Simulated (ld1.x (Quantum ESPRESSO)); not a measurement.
**Pseudopotential generation for indium: PAW, LDA (PW92)**

Task: generate the file, and judge it by its errors in other configurations, its logarithmic derivatives, its ghosts and its cutoff.

The numbers are computed with ld1.x (Quantum ESPRESSO) 7.5 (LDA (PW92), scalar-relativistic, spin-unpolarised reference atom).

## 1. Settings

Typed settings, in words:

```
element                 : indium (In, Z = 49)
type                    : PAW
frozen core             : [Kr]
valence charge          : 13
reference configuration : 4d10 5s2 5p1
partial waves           : 5s (bound): rcut 2.05, rcutus 2.45 bohr; 5s channel at 0.55 Ry: rcut 2.05, rcutus 2.45 bohr; 5p (bound): rcut 2.00, rcutus 2.45 bohr; 5p channel at 2.75 Ry: rcut 2.00, rcutus 2.45 bohr; 4d (bound): rcut 1.00, rcutus 1.40 bohr; 4d channel at 0.4 Ry: rcut 1.00, rcutus 1.40 bohr
local potential         : all-electron potential smoothed inside 1.90 bohr (lloc = -1)
core correction         : not asked for
augmentation charge     : BG, radius 1.00 bohr
```

The outer shells as boxes (Hund's rule for the drawing; the calculation is spin-unpolarised):

```
[Kr] core
4d [↑↓][↑↓][↑↓][↑↓][↑↓]
5s [↑↓]
5p [↑ ][  ][  ]
```

## 2. Generating the potential

The input, In.in:

```
 &input
   title='In', zed=49., rel=1, dft='PW', iswitch=3,
   config='[Kr] 4d10 5s2 5p1',
   nld=3, rlderiv=2.65, eminld=-3.0, emaxld=5.0, deld=0.02
 /
 &inputp
   pseudotype=3, lpaw=.true., tm=.true., lloc=-1, rcloc=1.90,
   nlcc=.false.,
   which_augfun='BG', rmatch_augfun=1.00,
   file_pseudopw='In.UPF', file_wfcaegen='ae.wfc', file_wfcncgen='nc.wfc', file_beta='beta', file_chi='chi', file_wfcusgen='us.wfc'
 /
6
5S  1  0   2.00   0.00  2.05  2.45  0.0
5S  1  0   0.00   0.55  2.05  2.45  0.0
5P  2  1   1.00   0.00  2.00  2.45  0.0
5P  2  1   0.00   2.75  2.00  2.45  0.0
4D  3  2  10.00   0.00  1.00  1.40  0.0
4D  3  2   0.00   0.40  1.00  1.40  0.0
 &test
   configts(1)='4d10 5s2 5p1'
 /
```

On the command line:

```console
$ ld1.x < In.in > In.out
```

Output in In.out (without the banner and most projector matrices):

```text
     Program LD1 v.7.5
     --------------------------- All-electron run ----------------------------

     In
     scalar relativistic calculation

     atomic number is 49.00
     dft =PW   lsd =0 sic =0 latt =0  beta=0.20 tr2=1.0E-14
     Exchange-correlation= PW
                           (   1   4   0   0   0   0   0)
     mesh =1241 r(mesh) = 100.30140 a.u. xmin = -7.00 dx = 0.01250
     1 Ry =  13.60569312 eV, c = 137.03599908

     n l     nl                  e(Ry)          e(Ha)          e(eV)
     1 0     1S 1( 2.00)     -2037.4661     -1018.7331    -27721.1385
     2 0     2S 1( 2.00)      -305.1342      -152.5671     -4151.5617
     2 1     2P 1( 6.00)      -274.0455      -137.0228     -3728.5796
     3 0     3S 1( 2.00)       -57.8624       -28.9312      -787.2575
     3 1     3P 1( 6.00)       -47.6810       -23.8405      -648.7324
     4 0     4S 1( 2.00)        -8.7807        -4.3903      -119.4670
     4 1     4P 1( 6.00)        -5.7367        -2.8684       -78.0519
     3 2     3D 1(10.00)       -31.8253       -15.9126      -433.0051
     4 2     4D 1(10.00)        -1.3757        -0.6879       -18.7175
     5 0     5S 1( 2.00)        -0.6234        -0.3117        -8.4820
     5 1     5P 1( 1.00)        -0.1983        -0.0992        -2.6980

     final scf error:  9.3E-15 reached in  29 iterations

     Etot =  -11752.893633 Ry,   -5876.446817 Ha, -159906.264078 eV

     Ekin =   12247.002602 Ry,    6123.501301 Ha,  166628.959076 eV
     Encl =  -28428.151420 Ry,  -14214.075710 Ha, -386784.704277 eV
     Eh   =    4736.769573 Ry,    2368.384786 Ha,   64447.033201 eV
     Exc  =    -308.514387 Ry,    -154.257194 Ha,   -4197.552077 eV

     normalization and overlap integrals

     s(1S/1S) =  1.000000  <r> =   0.0297  <r2> =    0.0012  r(max) =   0.0192
     s(2S/2S) =  1.000000  <r> =   0.1286  <r2> =    0.0195  r(max) =   0.1090
     s(2P/2P) =  1.000000  <r> =   0.1122  <r2> =    0.0154  r(max) =   0.0870
     s(3S/3S) =  1.000000  <r> =   0.3492  <r2> =    0.1395  r(max) =   0.3153
     s(3P/3P) =  1.000000  <r> =   0.3476  <r2> =    0.1403  r(max) =   0.3075
     s(4S/4S) =  1.000000  <r> =   0.8476  <r2> =    0.8141  r(max) =   0.7658
     s(4P/4P) =  1.000000  <r> =   0.9216  <r2> =    0.9730  r(max) =   0.8152
     s(3D/3D) =  1.000000  <r> =   0.3246  <r2> =    0.1252  r(max) =   0.2581
     s(4D/4D) =  1.000000  <r> =   1.1851  <r2> =    1.6911  r(max) =   0.9354
     s(5S/5S) =  1.000000  <r> =   2.5935  <r2> =    7.7315  r(max) =   2.1344
     s(5P/5P) =  1.000000  <r> =   3.6762  <r2> =   15.9915  r(max) =   2.8453

     ------------------------ End of All-electron run ------------------------

     --------------------- Generating PAW atomic setup --------------------

      Generating local potential from pseudized AE potential:
      Matching radius rcloc =   1.9000

      Local pseudo, rcloc= 1.884 Estimated cut-off energy=     7.04 Ry

      Computing core charge for PAW:

       r > 0.68 : true rho core
       r < 0.68 : rho core = a sin(br)/r    a=  23.11  b=   3.08

      Integrated core pseudo-charge :  11.23
      Wfc-us  5S rcutus= 2.480  Estimated cut-off energy=     7.59 Ry
      Wfc-us  5S rcutus= 2.480  Estimated cut-off energy=    10.38 Ry
      Wfc-us  5P rcutus= 2.480  Estimated cut-off energy=    11.89 Ry
      Wfc-us  5P rcutus= 2.480  Estimated cut-off energy=    38.92 Ry
      Wfc-us  4D rcutus= 1.395  Estimated cut-off energy=    59.66 Ry
      Wfc-us  4D rcutus= 1.395  Estimated cut-off energy=    70.52 Ry

     Required augmentation: BG   radius:    1.000000
     Message from routine us2paw:
     WARNING: using Bloechl style augmentation functions is not a good idea, as analytical overlap are not implemented in pwscf: use BESSEL or GAUSS instead.
     Message from routine us2paw:
     WARNING: using Bloechl style augmentation functions is not a good idea, as analytical overlap are not implemented in pwscf: use BESSEL or GAUSS instead.
     Message from routine us2paw:
     WARNING: using Bloechl style augmentation functions is not a good idea, as analytical overlap are not implemented in pwscf: use BESSEL or GAUSS instead.
     Message from routine us2paw:
     WARNING: using Bloechl style augmentation functions is not a good idea, as analytical overlap are not implemented in pwscf: use BESSEL or GAUSS instead.
     [... 1 repeated line left out ...]
     WARNING: using Bloechl style augmentation functions is not a good idea, as analytical overlap are not implemented in pwscf: use BESSEL or GAUSS instead.
     [... 1 repeated line left out ...]
     WARNING: using Bloechl style augmentation functions is not a good idea, as analytical overlap are not implemented in pwscf: use BESSEL or GAUSS instead.
     [... 1 repeated line left out ...]
     WARNING: using Bloechl style augmentation functions is not a good idea, as analytical overlap are not implemented in pwscf: use BESSEL or GAUSS instead.
     [... 1 repeated line left out ...]
     WARNING: using Bloechl style augmentation functions is not a good idea, as analytical overlap are not implemented in pwscf: use BESSEL or GAUSS instead.
     [... 1 repeated line left out ...]
     WARNING: using Bloechl style augmentation functions is not a good idea, as analytical overlap are not implemented in pwscf: use BESSEL or GAUSS instead.
     [... 1 repeated line left out ...]
     WARNING: using Bloechl style augmentation functions is not a good idea, as analytical overlap are not implemented in pwscf: use BESSEL or GAUSS instead.
     [... 1 repeated line left out ...]
     WARNING: using Bloechl style augmentation functions is not a good idea, as analytical overlap are not implemented in pwscf: use BESSEL or GAUSS instead.
     [... 1 repeated line left out ...]
     WARNING: using Bloechl style augmentation functions is not a good idea, as analytical overlap are not implemented in pwscf: use BESSEL or GAUSS instead.
     [... 1 repeated line left out ...]
     WARNING: using Bloechl style augmentation functions is not a good idea, as analytical overlap are not implemented in pwscf: use BESSEL or GAUSS instead.
     [... 1 repeated line left out ...]
     WARNING: using Bloechl style augmentation functions is not a good idea, as analytical overlap are not implemented in pwscf: use BESSEL or GAUSS instead.
     [... 1 repeated line left out ...]
     WARNING: using Bloechl style augmentation functions is not a good idea, as analytical overlap are not implemented in pwscf: use BESSEL or GAUSS instead.
     [... 1 repeated line left out ...]
     WARNING: using Bloechl style augmentation functions is not a good idea, as analytical overlap are not implemented in pwscf: use BESSEL or GAUSS instead.
     [... 1 repeated line left out ...]
     WARNING: using Bloechl style augmentation functions is not a good idea, as analytical overlap are not implemented in pwscf: use BESSEL or GAUSS instead.
     [... 1 repeated line left out ...]
     WARNING: using Bloechl style augmentation functions is not a good idea, as analytical overlap are not implemented in pwscf: use BESSEL or GAUSS instead.
     [... 1 repeated line left out ...]
     WARNING: using Bloechl style augmentation functions is not a good idea, as analytical overlap are not implemented in pwscf: use BESSEL or GAUSS instead.
     [... 1 repeated line left out ...]
     WARNING: using Bloechl style augmentation functions is not a good idea, as analytical overlap are not implemented in pwscf: use BESSEL or GAUSS instead.
     [... 1 repeated line left out ...]
     WARNING: using Bloechl style augmentation functions is not a good idea, as analytical overlap are not implemented in pwscf: use BESSEL or GAUSS instead.
     [... 1 repeated line left out ...]
     WARNING: using Bloechl style augmentation functions is not a good idea, as analytical overlap are not implemented in pwscf: use BESSEL or GAUSS instead.
     [... 1 repeated line left out ...]
     WARNING: using Bloechl style augmentation functions is not a good idea, as analytical overlap are not implemented in pwscf: use BESSEL or GAUSS instead.
     [... 1 repeated line left out ...]
     WARNING: using Bloechl style augmentation functions is not a good idea, as analytical overlap are not implemented in pwscf: use BESSEL or GAUSS instead.
     [... 1 repeated line left out ...]
     WARNING: using Bloechl style augmentation functions is not a good idea, as analytical overlap are not implemented in pwscf: use BESSEL or GAUSS instead.
     Gaussians generated with zeta:    30.250000

     Estimated PAW energy = -400.115373 Ryd

     The PAW screened D coefficients
     1.98309     1.75945     0.00000     0.00000     0.00000     0.00000
     1.75945     1.57483     0.00000     0.00000     0.00000     0.00000
     0.00000     0.00000     0.30846    -0.26377     0.00000     0.00000
     0.00000     0.00000    -0.26377    -0.74497     0.00000     0.00000
     0.00000     0.00000     0.00000     0.00000    -3.20682    -2.01873
     0.00000     0.00000     0.00000     0.00000    -2.01873    -1.27668

     The PAW descreened D coefficients (US)
    -2.05748    -1.79064     0.00000     0.00000     0.00000     0.00000
    -1.79064    -1.56205     0.00000     0.00000     0.00000     0.00000
     0.00000     0.00000    -0.28570     1.58177     0.00000     0.00000
     0.00000     0.00000     1.58177    -2.48608     0.00000     0.00000
     0.00000     0.00000     0.00000     0.00000    -1.19072    -0.61413
     0.00000     0.00000     0.00000     0.00000    -0.61413    -0.29001

     ------------------- End of pseudopotential generation -------------------

     [... the all-electron block is printed once more ...]


     Computing logarithmic derivative in   2.65634
     Computing logarithmic derivative in   2.65634
     Computing the partial wave expansion
     R is outside the sphere for l=    0 j= 0.00
     R is outside the sphere for l=    0 j= 0.00
     R is outside the sphere for l=    1 j= 0.00
     R is outside the sphere for l=    1 j= 0.00
     R is outside the sphere for l=    2 j= 0.00
     R is outside the sphere for l=    2 j= 0.00

     ---------------------- Testing the pseudopotential ----------------------

     In
     scalar relativistic calculation

     atomic number is 49.00   valence charge is 13.00
     dft = SLA  PW   NOGX NOGC   lsd =0 sic =0 latt =0  beta=0.20 tr2=1.0E-14
     mesh =1241 r(mesh) = 100.30140 xmin = -7.00 dx = 0.01250

     n l     nl             e AE (Ry)        e PS (Ry)    De AE-PS (Ry)
     3 2     4D   1(10.00)       -1.37571       -1.37572        0.00000
     1 0     5S   1( 2.00)       -0.62342       -0.62342        0.00000
     2 1     5P   1( 1.00)       -0.19830       -0.19830        0.00000

     eps = 8.7E-15  iter =  6

     Etot =  -11752.893633 Ry,   -5876.446817 Ha, -159906.264078 eV
     Etotps =  -400.115390 Ry,    -200.057695 Ha,   -5443.847209 eV

     Ekin =     221.614642 Ry,     110.807321 Ha,    3015.220817 eV
     Encl =    -416.500377 Ry,    -208.250189 Ha,   -5666.776319 eV
     Ehrt =     103.284604 Ry,      51.642302 Ha,    1405.258625 eV
     Ecxc =    -308.514259 Ry,    -154.257130 Ha,   -4197.550332 eV

     ---------------------- End of pseudopotential test ----------------------
```

Run time: 2.1 s. Hardware: 1 thread of Neoverse-V2, shared host. (Generation and the later configuration tests together.)

Partial waves on a coarse radial grid (AE all-electron, PS pseudo):

| r (bohr) | 5p AE | 5p PS | 4d AE | 4d PS |
| --- | --- | --- | --- | --- |
| 0.123 | -0.0176 | 0.0033 | -0.3608 | 0.0081 |
| 0.245 | 0.1399 | 0.0128 | -0.4849 | 0.0597 |
| 0.368 | 0.0502 | 0.0286 | -0.1261 | 0.1802 |
| 0.490 | -0.1034 | 0.0498 | 0.3257 | 0.3621 |
| 0.613 | -0.2022 | 0.0761 | 0.6788 | 0.5749 |
| 0.735 | -0.2236 | 0.1064 | 0.8868 | 0.7680 |
| 0.858 | -0.1860 | 0.1403 | 0.9765 | 0.9029 |
| 0.980 | -0.1144 | 0.1764 | 0.9839 | 0.9576 |
| 1.103 | -0.0268 | 0.2144 | 0.9421 | 0.9398 |
| 1.225 | 0.0630 | 0.2528 | 0.8744 | 0.8760 |
| 1.348 | 0.1495 | 0.2914 | 0.7947 | 0.7948 |
| 1.470 | 0.2274 | 0.3288 | 0.7131 | 0.7131 |
| 1.593 | 0.2965 | 0.3652 | 0.6333 | 0.6333 |
| 1.715 | 0.3554 | 0.3992 | 0.5593 | 0.5593 |
| 1.838 | 0.4054 | 0.4310 | 0.4910 | 0.4910 |
| 1.960 | 0.4462 | 0.4597 | 0.4301 | 0.4301 |
| 2.083 | 0.4794 | 0.4854 | 0.3754 | 0.3754 |
| 2.205 | 0.5053 | 0.5073 | 0.3274 | 0.3274 |
| 2.328 | 0.5252 | 0.5256 | 0.2848 | 0.2848 |
| 2.450 | 0.5395 | 0.5395 | 0.2478 | 0.2478 |
| 2.573 | 0.5492 | 0.5492 | 0.2151 | 0.2151 |
| 2.695 | 0.5546 | 0.5546 | 0.1869 | 0.1869 |
| 2.818 | 0.5566 | 0.5566 | 0.1621 | 0.1621 |
| 2.940 | 0.5555 | 0.5555 | 0.1407 | 0.1407 |
| 3.063 | 0.5518 | 0.5518 | 0.1219 | 0.1219 |
| 3.185 | 0.5459 | 0.5459 | 0.1058 | 0.1058 |

(Continued in part 2 of 2.)
